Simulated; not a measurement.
**SiRu2: a trial structure relaxed**

Where does SiRu2 go from the start given, AlB2 type (P6/mmm, No. 191)?

Computed with an electronic-structure code (DFT r2SCAN, scalar-relativistic, plane waves, PAW, unless a step's input says otherwise).

1 further run of the same task is left out (it didn't finish).

## (1) The structure to begin with

Symmetry: P6/mmm, No. 191, hexagonal system. Conventional cell: a = 3.435 Å, b = 3.435 Å, c = 3.709 Å, α = 90.00°, β = 90.00°, γ = 120.00°. Si (site symmetry 6/mmm) has 12 Ru at 2.72 Å as nearest neighbours. Around Ru (site symmetry -6m2) lie 3 Ru at 1.98 Å and 6 Si at 2.72 Å.

Coordinates:

```
CELL_PARAMETERS angstrom
3.43536 0.00000 0.00000
-1.71768 2.97511 0.00000
0.00000 0.00000 3.70927
ATOMIC_POSITIONS crystal
Si 0.00000 0.00000 0.00000
Ru 0.33333 0.66667 0.50000
Ru 0.66667 0.33333 0.50000
```

## (2) Quick check of gap, pressure and forces

The input, input.yaml:

```yaml
crystal:
  lattice:
    - [3.4353588066, 0.0, 0.0]
    - [-1.7176794033, 2.9751079977, 0.0]
    - [0.0, 0.0, 3.709274459]
  atoms:
    - { symbol: Si, position: [0.0, 0.0, 0.0] }
    - { symbol: Ru, position: [0.3333333333, 0.6666666667, 0.5] }
    - { symbol: Ru, position: [0.6666666667, 0.3333333333, 0.5] }
basis:
  ecutwfc: 500
kpoints:
  mp_grid: { grid: [6, 6, 6] }
hamiltonian:
  xc: r2scan
scf:
  occupations: { method: gaussian, width: 0.1 }
  lower_state_search: "off"
output:
  forces: true
  stress: true
  eigenvalues: true
```

Command:

```
dft run input.yaml --threads 1 --pin off --max-ram 2560MiB --backend cpu --events-out ev --progress --plain --runs-dir out
```

The log of the run, shortened:

```text
[...]
SCF converged after 8 iterations
Free energy (F): -12411.402484 eV
[...]
E sigma→0 (E₀):  -12411.393657 eV
Entropy (-TS):   -0.017654 eV (-5.885 meV/atom)
Fermi energy:    22.020793 eV
[...]
--- Forces (eV/Å), atoms counted from 1 ---
  atom   1  Si    -0.00000000     0.00000000     0.00000000
  atom   2  Ru     0.00000000     0.00000000    -0.00000000
  atom   3  Ru    -0.00000000    -0.00000000     0.00000000
[...]
--- Stress (GPa, compression-positive) ---
      197.782680       0.000000       0.000000
        0.000000     197.782680       0.000000
        0.000000       0.000000      13.464125
  P = ⅓ Tr σ = 136.3432 GPa (1363.432 kbar)
--- Band table (eV; the first three rows and the last of 28) ---
  k-point 0: bands = ["-55.6125", "-53.3603", "-26.5009", "-26.5009", "-24.1713", "-22.6517", "-22.1098", "-22.1098", "9.2056", "14.0541", "15.7240", "15.7240", "17.0793", "17.0793", "18.7620", "18.7620", "19.9589", "21.0194", "21.0194", "21.7144", "26.2701", "26.2701"]
[...]
```

Wall time 7.5 s (1 thread of Arm Neoverse V1, shared host); peak memory 0.39 GiB.

From the probe: pressure 136.3 GPa, largest force 0.00 eV/Å, gap on this mesh none (metal). Stress or forces are large, so a loose relaxation on a coarse mesh comes first.

## (3) Rough relaxation on the coarse mesh

Changes to input.yaml since step 2:

```diff
@@ -22 +22,6 @@
   eigenvalues: true
+relax:
+  adjacent_minimum: "off"
+  f_tol: 0.04
+  max_steps: 70
+  cell: { stress_tol: 0.4 }
```

Command:

```
dft run input.yaml --threads 1 --pin off --max-ram 2560MiB --backend cpu --events-out ev --progress --plain --runs-dir out
```

The log of the run:

```text
Warning: RAYON_NUM_THREADS=1 ignored (pool sized by the plan → 1); use --threads N
Engine: dft, aarch64-unknown-linux-gnu
Pseudopotentials: kind: paw
Pseudopotential: Si, paw, valence charge 4, recommended cutoff 500 eV (meta_gga), Si.paw
Pseudopotential: Ru, paw, valence charge 16, recommended cutoff 500 eV (meta_gga), Ru.paw
Functional definition: r2SCAN
  parameter k0 = 0.174
  parameter k1 = 0.065
  parameter a1 = 4.9479
  exchange = r2scan_x(k0 = k0, k1 = k1, a1 = a1)
  correlation = r2scan_c
Crystal: 3 atoms, lattice volume = 37.911 Å³
Basis set: ecut = 500 eV, 973 PW (Γ), exchange–correlation on 108×108×120 points (64 copies of the dense FFT grid, shifted against one another)
Bands: 22, of which v1, the nominal top of the filled ones, is band 18 counted from 1 (17 counted from 0)
Symmetry: 24 space group operations
Space group: P6/mmm (ITA 191), of the structure as read, at distance tolerance 3.4e-5 Å
k-points: 28 of 216
Non-local potential: Si, projectors of the file, l = 0: 2, l = 1: 2, l = 2: 2
Non-local potential: Ru, projectors of the file, l = 0: 3, l = 1: 2, l = 2: 2, l = 3: 1
PAW form: soft (Blöchl's): semilocal exchange-correlation on the pseudo side does not see the compensation charge
PAW frozen core: Si, regenerated for the run's functional (the file was generated under x = pbe(κ = 0.804, μ = 0.2195149727645171), c = pbe(β = 0.06672455060314922))
PAW frozen core: Ru, regenerated for the run's functional (the file was generated under x = pbe(κ = 0.804, μ = 0.2195149727645171), c = pbe(β = 0.06672455060314922))
PAW one-centre angular grid: Si, 302 points (default); XC on 160 Gauss nodes
PAW one-centre angular grid: Ru, 590 points (default); XC on 160 Gauss nodes
Initial density: superposition of atomic densities (neutral atoms: chi_scale 0, normalization atom), corrected by the library's trained network
Initial wavefunctions: pseudopotential atomic-orbital guess
Functional: x = r2scan, c = r2scan; τ floored in thin density (d = 2e-4 eV/Å³)
SCF iter   1: F=-12411.322188 eV  HF=-12411.555134 eV  |F-HF|=2.33e-1  |Δ(HF+E_count)|=         —  Δρ=2.19e-2  dr2=1.95e-1  dr2_τ=1.72e-1  ethr=1.77e-3  ⟨swp⟩=5.1  Hψ=2877  notcnv=0
preconditioner: auto → none  [metal: Δε(μ)=0.030 eV  Ē_g=7.691 eV  σ=0.100 eV  W_gap=0.16  n_scr=8 (ndim 8)  ℏωp=27.0 eV  f_vac=0.000  D(μ)=4.15/eV (n_scr^D=58)  sad-step TF]
SCF iter   2: F=-12411.380389 eV  HF=-12411.411899 eV  |F-HF|=3.15e-2  |Δ(HF+E_count)|=   1.43e-1  Δρ=1.26e-2  dr2=7.03e-2  dr2_τ=1.55e-3  ethr=5.42e-4  ⟨swp⟩=2.4  Hψ=1215  notcnv=0  defer=1
SCF iter   3: F=-12411.374472 eV  HF=-12411.410770 eV  |F-HF|=3.63e-2  |Δ(HF+E_count)|=   1.13e-3  Δρ=8.57e-3  dr2=4.13e-2  dr2_τ=2.72e-3  ethr=1.95e-4  ⟨swp⟩=2.0  Hψ=1342  notcnv=0  defer=1
SCF iter   4: F=-12411.400243 eV  HF=-12411.403272 eV  |F-HF|=3.03e-3  |Δ(HF+E_count)|=   7.50e-3  Δρ=2.69e-3  dr2=3.86e-3  dr2_τ=2.54e-4  ethr=1.15e-4  ⟨swp⟩=2.0  Hψ=1083  notcnv=0  defer=1
SCF iter   5: F=-12411.402392 eV  HF=-12411.402477 eV  |F-HF|=8.49e-5  |Δ(HF+E_count)|=   7.96e-4  Δρ=7.56e-4  dr2=1.94e-4  dr2_τ=5.39e-6  ethr=1.07e-5  ⟨swp⟩=2.0  Hψ=971  notcnv=0  defer=1
SCF iter   6: F=-12411.402477 eV  HF=-12411.402477 eV  |F-HF|=1.78e-7  |Δ(HF+E_count)|=   1.41e-8  Δρ=1.45e-4  dr2=6.91e-6  dr2_τ=2.30e-7  ethr=5.39e-7  ⟨swp⟩=2.1  Hψ=1009  notcnv=0  defer=1
SCF iter   7: F=-12411.402484 eV  HF=-12411.402484 eV  |F-HF|=4.04e-9  |Δ(HF+E_count)|=   7.58e-6  Δρ=1.53e-5  dr2=1.12e-7  dr2_τ=2.98e-8  ethr=1.92e-8  ⟨swp⟩=2.2  Hψ=1016  notcnv=0  defer=1
SCF iter   8: F=-12411.402484 eV  HF=-12411.402484 eV  |F-HF|=3.98e-9  |Δ(HF+E_count)|=   4.33e-8  Δρ=6.00e-6  dr2=1.06e-8  dr2_τ=7.01e-10  ethr=2.78e-10  ⟨swp⟩=5.6  Hψ=2637  notcnv=0
SCF 1 converged in 8 iterations: F = -12411.402484 eV  dr2 = 1.06e-8
relax step   1: F+E_penalty+E_count = -12411.40248424 eV  Δ(F+E_penalty+E_count) = +0.000e0 eV  max|allowed force component| = 1.480e-16 eV/Å  Δτ_max = 0.0000 Å  P = +136.343 GPa  Ω = 37.911 Å³  (8 SCF iters, dr2 threshold 1.00e-7 eV, accepted)
Crystal: 3 atoms, lattice volume = 41.782 Å³
Basis set: ecut = 500 eV, 1081 PW (Γ), exchange–correlation on 108×108×120 points (64 copies of the dense FFT grid, shifted against one another)
Initial density: handed on by an earlier stage of this run
Initial wavefunctions: those handed on with the density
iter 1 solved again at ethr=4.44e-5 eV; its pass at ethr=3.10e-3 eV (dr2=1.60e-2 eV) is discarded
SCF iter   1: F=-12414.909781 eV  HF=-12414.295666 eV  |F-HF|=6.14e-1  |Δ(HF+E_count)|=         —  Δρ=7.05e-3  dr2=1.54e-2  dr2_τ=8.99e-1  ethr=4.44e-5  ⟨swp⟩=1.1  Hψ=4008  notcnv=0
preconditioner: auto → Kerker (q_TF=auto, 2.661 Å⁻¹)  [metal: Δε(μ)=0.014 eV  Ē_g=6.717 eV  σ=0.100 eV  W_gap=0.08  n_scr=20 (ndim 8)  ℏωp=25.7 eV  f_vac=0.000  D(μ)=3.87/eV (n_scr^D=58)]
SCF iter   2: F=-12414.936916 eV  HF=-12414.942253 eV  |F-HF|=5.34e-3  |Δ(HF+E_count)|=   6.47e-1  Δρ=7.49e-3  dr2=1.58e-2  dr2_τ=4.50e-4  ethr=4.27e-5  ⟨swp⟩=2.8  Hψ=1369  notcnv=0
SCF iter   3: F=-12414.940151 eV  HF=-12414.940853 eV  |F-HF|=7.02e-4  |Δ(HF+E_count)|=   1.40e-3  Δρ=2.68e-3  dr2=3.20e-3  dr2_τ=3.13e-4  ethr=4.27e-5  ⟨swp⟩=2.6  Hψ=1346  notcnv=0
SCF iter   4: F=-12414.940601 eV  HF=-12414.941204 eV  |F-HF|=6.03e-4  |Δ(HF+E_count)|=   3.52e-4  Δρ=2.16e-3  dr2=1.54e-3  dr2_τ=1.17e-4  ethr=8.90e-6  ⟨swp⟩=2.1  Hψ=895  notcnv=0
SCF iter   5: F=-12414.940941 eV  HF=-12414.941014 eV  |F-HF|=7.36e-5  |Δ(HF+E_count)|=   1.90e-4  Δρ=8.03e-4  dr2=2.21e-4  dr2_τ=4.21e-6  ethr=4.27e-6  ⟨swp⟩=2.4  Hψ=1202  notcnv=0
SCF iter   6: F=-12414.940976 eV  HF=-12414.940994 eV  |F-HF|=1.79e-5  |Δ(HF+E_count)|=   2.02e-5  Δρ=3.50e-4  dr2=4.00e-5  dr2_τ=1.21e-6  ethr=6.15e-7  ⟨swp⟩=2.5  Hψ=986  notcnv=0
SCF iter   7: F=-12414.940985 eV  HF=-12414.940988 eV  |F-HF|=2.77e-6  |Δ(HF+E_count)|=   6.57e-6  Δρ=1.34e-4  dr2=6.29e-6  dr2_τ=1.64e-7  ethr=1.11e-7  ⟨swp⟩=2.1  Hψ=1131  notcnv=0
SCF iter   8: F=-12414.940986 eV  HF=-12414.940987 eV  |F-HF|=8.68e-7  |Δ(HF+E_count)|=   9.50e-7  Δρ=7.29e-5  dr2=1.81e-6  dr2_τ=5.69e-8  ethr=1.75e-8  ⟨swp⟩=1.0  Hψ=627  notcnv=0
SCF iter   9: F=-12414.940986 eV  HF=-12414.940986 eV  |F-HF|=5.50e-8  |Δ(HF+E_count)|=   3.88e-7  Δρ=1.93e-5  dr2=1.28e-7  dr2_τ=2.89e-9  ethr=8.33e-10  ⟨swp⟩=3.0  Hψ=2708  notcnv=0
the search or the solves at the SCF's close seem to have found levels that the self-consistency loop had missed (the run counts 1). By its estimate they hold under 1e-12 electrons; where the run keeps them, the occupations were computed again with them
SCF 2 converged in 9 iterations: F = -12414.940986 eV  dr2 = 1.28e-7
relax step   2: F+E_penalty+E_count = -12414.94098614 eV  Δ(F+E_penalty+E_count) = -3.539e0 eV  max|allowed force component| = 7.525e-16 eV/Å  Δτ_max = 0.0000 Å  P = +69.908 GPa  Ω = 41.782 Å³  energy of the carried Pulay correction = -2.526e-3 eV  (9 SCF iters, dr2 threshold 3.00e-7 eV, accepted)
Crystal: 3 atoms, lattice volume = 44.730 Å³
Basis set: ecut = 500 eV, 1141 PW (Γ), exchange–correlation on 108×108×120 points (64 copies of the dense FFT grid, shifted against one another)
iter 1 solved again at ethr=3.19e-5 eV; its pass at ethr=3.10e-3 eV (dr2=1.15e-2 eV) is discarded
SCF iter   1: F=-12416.882226 eV  HF=-12416.470575 eV  |F-HF|=4.12e-1  |Δ(HF+E_count)|=         —  Δρ=5.81e-3  dr2=1.11e-2  dr2_τ=5.91e-1  ethr=3.19e-5  ⟨swp⟩=2.0  Hψ=4125  notcnv=0
preconditioner: auto → Kerker (q_TF=auto, 2.631 Å⁻¹)  [metal: Δε(μ)=0.097 eV  Ē_g=6.103 eV  σ=0.100 eV  W_gap=0.47  n_scr=20 (ndim 8)  ℏωp=24.8 eV  f_vac=0.000  D(μ)=1.24/eV (n_scr^D=8)]
SCF iter   2: F=-12416.904597 eV  HF=-12416.905661 eV  |F-HF|=1.06e-3  |Δ(HF+E_count)|=   4.35e-1  Δρ=5.22e-3  dr2=8.15e-3  dr2_τ=3.59e-4  ethr=3.09e-5  ⟨swp⟩=2.8  Hψ=1367  notcnv=0
SCF iter   3: F=-12416.906183 eV  HF=-12416.906165 eV  |F-HF|=1.84e-5  |Δ(HF+E_count)|=   5.04e-4  Δρ=1.99e-3  dr2=1.72e-3  dr2_τ=1.49e-4  ethr=2.27e-5  ⟨swp⟩=2.9  Hψ=1395  notcnv=0
SCF iter   4: F=-12416.906539 eV  HF=-12416.906595 eV  |F-HF|=5.60e-5  |Δ(HF+E_count)|=   4.30e-4  Δρ=1.03e-3  dr2=4.11e-4  dr2_τ=4.00e-5  ethr=4.77e-6  ⟨swp⟩=2.1  Hψ=937  notcnv=0
SCF iter   5: F=-12416.906631 eV  HF=-12416.906624 eV  |F-HF|=7.14e-6  |Δ(HF+E_count)|=   2.90e-5  Δρ=2.08e-4  dr2=1.77e-5  dr2_τ=3.32e-7  ethr=1.14e-6  ⟨swp⟩=2.0  Hψ=1021  notcnv=0
SCF iter   6: F=-12416.906634 eV  HF=-12416.906633 eV  |F-HF|=2.01e-7  |Δ(HF+E_count)|=   9.95e-6  Δρ=5.75e-5  dr2=1.16e-6  dr2_τ=5.25e-8  ethr=4.91e-8  ⟨swp⟩=2.0  Hψ=897  notcnv=0
SCF iter   7: F=-12416.906634 eV  HF=-12416.906634 eV  |F-HF|=2.11e-8  |Δ(HF+E_count)|=   6.28e-7  Δρ=1.05e-5  dr2=3.95e-8  dr2_τ=2.29e-9  ethr=8.33e-10  ⟨swp⟩=5.9  Hψ=2785  notcnv=0
the search or the solves at the SCF's close seem to have found levels that the self-consistency loop had missed (the run counts 1). By its estimate they hold under 1e-12 electrons; where the run keeps them, the occupations were computed again with them
SCF 3 converged in 7 iterations: F = -12416.906634 eV  dr2 = 3.95e-8
relax step   3: F+E_penalty+E_count = -12416.90663413 eV  Δ(F+E_penalty+E_count) = -1.966e0 eV  max|allowed force component| = 2.220e-16 eV/Å  Δτ_max = 0.0000 Å  P = +30.316 GPa  Ω = 44.730 Å³  energy of the carried Pulay correction = -4.302e-3 eV  (7 SCF iters, dr2 threshold 3.00e-7 eV, accepted)
[... from here on, the SCF cycles and remarks between the steps are left out ...]
relax step   4: F+E_penalty+E_count = -12417.85332280 eV  Δ(F+E_penalty+E_count) = -9.467e-1 eV  max|allowed force component| = 2.837e-16 eV/Å  Δτ_max = 0.0000 Å  P = +10.494 GPa  Ω = 45.776 Å³  energy of the carried Pulay correction = -4.919e-3 eV  (9 SCF iters, dr2 threshold 3.00e-7 eV, accepted)
relax step   5: F+E_penalty+E_count = -12418.41241719 eV  Δ(F+E_penalty+E_count) = -5.591e-1 eV  max|allowed force component| = 3.146e-16 eV/Å  Δτ_max = 0.0000 Å  P = +1.923 GPa  Ω = 45.345 Å³  energy of the carried Pulay correction = -4.695e-3 eV  (7 SCF iters, dr2 threshold 3.00e-7 eV, accepted)
relax step   6: F+E_penalty+E_count = -12418.89748022 eV  Δ(F+E_penalty+E_count) = -4.851e-1 eV  max|allowed force component| = 1.388e-16 eV/Å  Δτ_max = 0.0000 Å  P = -1.345 GPa  Ω = 44.086 Å³  energy of the carried Pulay correction = -3.986e-3 eV  (7 SCF iters, dr2 threshold 3.00e-7 eV, accepted)
relax step   7: F+E_penalty+E_count = -12419.30781078 eV  Δ(F+E_penalty+E_count) = -4.103e-1 eV  max|allowed force component| = 9.252e-18 eV/Å  Δτ_max = 0.0000 Å  P = -1.454 GPa  Ω = 42.456 Å³  energy of the carried Pulay correction = -3.028e-3 eV  (7 SCF iters, dr2 threshold 3.00e-7 eV, accepted)
relax step   8: F+E_penalty+E_count = -12419.53557221 eV  Δ(F+E_penalty+E_count) = -2.278e-1 eV  max|allowed force component| = 9.252e-18 eV/Å  Δτ_max = 0.0000 Å  P = +0.221 GPa  Ω = 41.093 Å³  energy of the carried Pulay correction = -2.198e-3 eV  (7 SCF iters, dr2 threshold 3.00e-7 eV, accepted)
relax step   9: F+E_penalty+E_count = -12419.55397172 eV  Δ(F+E_penalty+E_count) = -1.840e-2 eV  max|allowed force component| = 9.252e-17 eV/Å  Δτ_max = 0.0000 Å  P = +5.108 GPa  Ω = 39.841 Å³  energy of the carried Pulay correction = -1.409e-3 eV  (6 SCF iters, dr2 threshold 3.00e-7 eV, accepted)
relax step  10: F+E_penalty+E_count = -12419.58201558 eV  Δ(F+E_penalty+E_count) = -2.804e-2 eV  max|allowed force component| = 9.252e-18 eV/Å  Δτ_max = 0.0000 Å  P = +0.861 GPa  Ω = 40.641 Å³  energy of the carried Pulay correction = -1.918e-3 eV  (7 SCF iters, dr2 threshold 3.00e-7 eV, accepted)
relax step  11: F+E_penalty+E_count = -12419.58329786 eV  Δ(F+E_penalty+E_count) = -1.282e-3 eV  max|allowed force component| = 1.311e-17 eV/Å  Δτ_max = 0.0000 Å  P = -0.921 GPa  Ω = 40.871 Å³  energy of the carried Pulay correction = -2.067e-3 eV  (5 SCF iters, dr2 threshold 3.00e-7 eV, accepted)
relax step  12: F+E_penalty+E_count = -12419.58401839 eV  Δ(F+E_penalty+E_count) = -7.205e-4 eV  max|allowed force component| = 5.551e-17 eV/Å  Δτ_max = 0.0000 Å  P = +0.004 GPa  Ω = 40.730 Å³  energy of the carried Pulay correction = -1.976e-3 eV  (5 SCF iters, dr2 threshold 3.00e-7 eV, accepted)
relax step  13: F+E_penalty+E_count = -12419.60215298 eV  Δ(F+E_penalty+E_count) = -1.813e-2 eV  max|allowed force component| = 3.701e-17 eV/Å  Δτ_max = 0.0000 Å  P = +0.604 GPa  Ω = 40.730 Å³  stress off target by 8.92e-1 GPa  SCF on the basis re-selected at this cell (its energy is not comparable with the rows above)  (6 SCF iters)
relax step  14: F+E_penalty+E_count = -12419.60243961 eV  Δ(F+E_penalty+E_count) = -2.866e-4 eV  max|allowed force component| = 2.159e-17 eV/Å  Δτ_max = 0.0000 Å  P = +0.026 GPa  Ω = 40.819 Å³  energy of the carried Pulay correction = -5.069e-5 eV  (5 SCF iters, dr2 threshold 3.00e-7 eV, accepted)
iter 1 solved again at ethr=9.91e-8 eV; its pass at ethr=3.10e-3 eV (dr2=3.57e-5 eV) is discarded
SCF iter   1: F=-12419.602482 eV  HF=-12419.602466 eV  |F-HF|=1.53e-5  |Δ(HF+E_count)|=         —  Δρ=8.63e-5  dr2=6.99e-8  dr2_τ=2.69e-8  ethr=9.91e-8  ⟨swp⟩=3.0  Hψ=4600  notcnv=0
preconditioner: auto → none  [metal: Δε(μ)=0.032 eV  Ē_g=6.116 eV  σ=0.100 eV  W_gap=0.18  n_scr=8 (ndim 8)  ℏωp=26.0 eV  f_vac=0.000  D(μ)=3.29/eV (n_scr^D=44)]
SCF iter   2: F=-12419.602480 eV  HF=-12419.602476 eV  |F-HF|=4.10e-6  |Δ(HF+E_count)|=   9.44e-6  Δρ=4.33e-5  dr2=2.22e-8  dr2_τ=1.51e-7  ethr=1.94e-10  ⟨swp⟩=2.0  Hψ=963  notcnv=0
SCF iter   3: F=-12419.602480 eV  HF=-12419.602480 eV  |F-HF|=2.83e-7  |Δ(HF+E_count)|=   3.80e-6  Δρ=1.42e-5  dr2=4.33e-8  dr2_τ=1.42e-8  ethr=6.16e-11  ⟨swp⟩=2.7  Hψ=1131  notcnv=0
SCF iter   4: F=-12419.602480 eV  HF=-12419.602480 eV  |F-HF|=1.98e-10  |Δ(HF+E_count)|=   3.11e-7  Δρ=6.53e-7  dr2=7.60e-11  dr2_τ=1.48e-11  ethr=5.33e-12  ⟨swp⟩=3.0  Hψ=2548  notcnv=0
SCF 15 converged in 4 iterations: F = -12419.602480 eV  dr2 = 7.60e-11
relax step  15: F+E_penalty+E_count = -12419.60247998 eV  Δ(F+E_penalty+E_count) = -4.037e-5 eV  max|allowed force component| = 9.252e-18 eV/Å  Δτ_max = 0.0000 Å  P = +0.027 GPa  Ω = 40.819 Å³  stress off target by 4.99e-2 GPa  SCF on the basis re-selected at this cell (its energy is not comparable with the rows above)  (4 SCF iters)
basis re-selected at this cell: Δ(F+E_penalty+E_count) = -4.037e-5 eV, ΔP = +0.001 GPa vs the last step (what re-selecting the basis moved, of the pressure what is left beyond the Pulay correction that the steps carried, after the strain that the cell walked since its last selection, with what the two solves' SCF thresholds leave and, on support functions, any second-order correction that the steps lacked; it is no measure of the basis error at this ecutwfc). This SCF's stress stands 4.99e-2 GPa from its target on what of the cell is left free (relax.cell.stress_tol is 4.00e-1 GPa) and its largest allowed force component is 9.25e-18 eV/Å (relax.f_tol is 4.00e-2 eV/Å): within both
SCF converged after 4 iterations
Free energy (F): -12419.602480 eV
Harris-Foulkes:  -12419.602480 eV  (|F-HF|=1.98e-10)
Internal energy: -12419.586035 eV  (E = F + TS)
E sigma→0 (E₀):  -12419.594257 eV
Entropy (-TS):   -0.016445 eV (-5.482 meV/atom)
Fermi energy:    19.646832 eV
--- Per-component energies (eV) ---
  E_band       = -204.736954
  E_kinetic    = 1078.128612
  E_local      = -3374.793070  (includes V_loc(G=0)·N_el)
  E_nonlocal   = 713.180992
  E_hartree    = 1193.931831
  E_xc         = -421.270153
  E_vxc        = -586.115033  (∫ρ·V_xc dr)
  E_paw        = -7479.570512  (= ΣΔE_a)
  E_vpaw       = -462.937549  (= ΣTr[D̂ρ^β])
  E_aug_tail   = 0.000134  (compensation charges beyond the density's cutoff)
  E_vtau       = 39.935023  (kinetic-family band-sum trace: ∫τ·v_τ [+ j·A + Jᵃ·Aᵃ] dr)
  E_ewald      = -4128.495524
  E_core_change = -0.698344  (= ΣΔE_core)
  E_smearing   = -0.016445  (= −TS)
  E_closure    = 0.000000  (closes the sum)
  Σ components = -12419.602480   (vs F -12419.602480, Δ=0.00e0)
--- Forces (eV/Å), atoms counted from 1 ---
  atom   1  Si     0.00000000    -0.00000000     0.00000000
  atom   2  Ru    -0.00000000    -0.00000000    -0.00000000
  atom   3  Ru     0.00000000     0.00000000     0.00000000
  max |Σ_I F_I| component: 2.31e-18 eV/Å
--- Stress (GPa, compression-positive) ---
        0.049854       0.000000      -0.000000
        0.000000       0.049854       0.000000
       -0.000000       0.000000      -0.019777
  P = ⅓ Tr σ = 0.0266 GPa (0.266 kbar)
--- Band table (eV; the first three rows and the last of 28) ---
  k-point 0: bands = ["-55.4965", "-55.1863", "-25.1710", "-25.1710", "-24.3100", "-24.1909", "-24.1909", "-24.0846", "7.1843", "13.9712", "13.9712", "14.1069", "16.3044", "16.7745", "16.7745", "18.2380", "18.2380", "20.2697", "20.2697", "21.0806", "23.6991", "23.6991"]
  k-point 1: bands = ["-55.4785", "-55.1696", "-25.1509", "-25.1509", "-24.4827", "-24.2381", "-24.1759", "-24.1759", "7.8236", "14.2927", "14.2927", "14.7366", "16.3186", "16.3186", "17.4543", "17.5127", "17.5127", "19.4264", "19.4264", "21.4749", "23.5531", "24.6100"]
  k-point 2: bands = ["-55.4422", "-55.1360", "-25.1103", "-25.1103", "-24.8192", "-24.5382", "-24.1457", "-24.1457", "9.6138", "14.8432", "14.9304", "14.9304", "15.1688", "15.1688", "17.4289", "17.4289", "17.8766", "17.8766", "20.3434", "20.6068", "23.4104", "24.7933"]
  k-point 27: bands = ["-55.2730", "-55.2730", "-25.2151", "-24.8344", "-24.8344", "-24.6131", "-24.6131", "-23.9954", "11.0761", "12.6056", "14.1786", "14.1786", "16.3321", "16.3321", "17.7060", "19.0277", "19.1511", "19.3375", "19.3375", "21.8970", "22.3359", "22.3359"]
--- Relaxed structure (13 steps of the walk, 13 accepted, 2 SCFs on fresh bases) ---
  F+E_penalty+E_count = -12419.60247998 eV   max|allowed force component| = 9.252e-18 eV/Å   (the final SCF, on the basis selected at the relaxed cell)
  cell:  # Å, volume = 40.8193 Å³
    - [4.206466357325893, -4.98942299388381e-33, 1.5099569586753638e-33]
    - [-2.1032331786629466, 3.6429067256088135, -7.549784793376819e-34]
    - [1.063273172547789e-33, -1.4176975633970516e-34, 2.6637930872386617]
  atoms:
    - { symbol: Si, position: [1.138497887376569e-33, -7.799643221482068e-35, -9.915662089429425e-36] }
    - { symbol: Ru, position: [0.33333333333333337, 0.6666666666666667, 0.5] }
    - { symbol: Ru, position: [0.6666666666666667, 0.33333333333333337, 0.5] }
```

Wall time 82 s (1 thread of Arm Neoverse V1, shared host); peak memory 0.41 GiB.

The steps of the relaxation:

```csv
step,energy from step 1 (eV/cell),largest force component (eV/Å),pressure (GPa),volume (Å³)
1,0.0000,0.0000,136.34,37.91
2,-3.5385,0.0000,69.91,41.78
3,-5.5042,0.0000,30.32,44.73
4,-6.4508,0.0000,10.49,45.78
5,-7.0099,0.0000,1.92,45.34
6,-7.4950,0.0000,-1.35,44.09
7,-7.9053,0.0000,-1.45,42.46
8,-8.1331,0.0000,0.22,41.09
9,-8.1515,0.0000,5.11,39.84
10,-8.1795,0.0000,0.86,40.64
11,-8.1808,0.0000,-0.92,40.87
12,-8.1815,0.0000,0.00,40.73
13,-8.1997,0.0000,0.60,40.73
14,-8.2000,0.0000,0.03,40.82
15,-8.2000,0.0000,0.03,40.82
```

Step 1 is the start. Steps 13, 15 each repeat the geometry before them on a plane-wave basis chosen anew, so the energy can jump there without any move.

|  | before | after | change |
| --- | --- | --- | --- |
| a (Å) | 3.435 | 4.206 | +22.4 % |
| b (Å) | 3.435 | 4.206 | +22.4 % |
| c (Å) | 3.709 | 2.664 | -28.2 % |
| volume (Å³/atom) | 12.64 | 13.61 | +7.7 % |
| shortest distance (Å) | 1.983 | 2.429 | +22.4 % |
| space group (0.01 Å) | P6/mmm | P6/mmm | same |

Forces and stress were held to the start's 24 operations: a distortion of lower symmetry was not tested.

(Continued in part 2 of 2.)
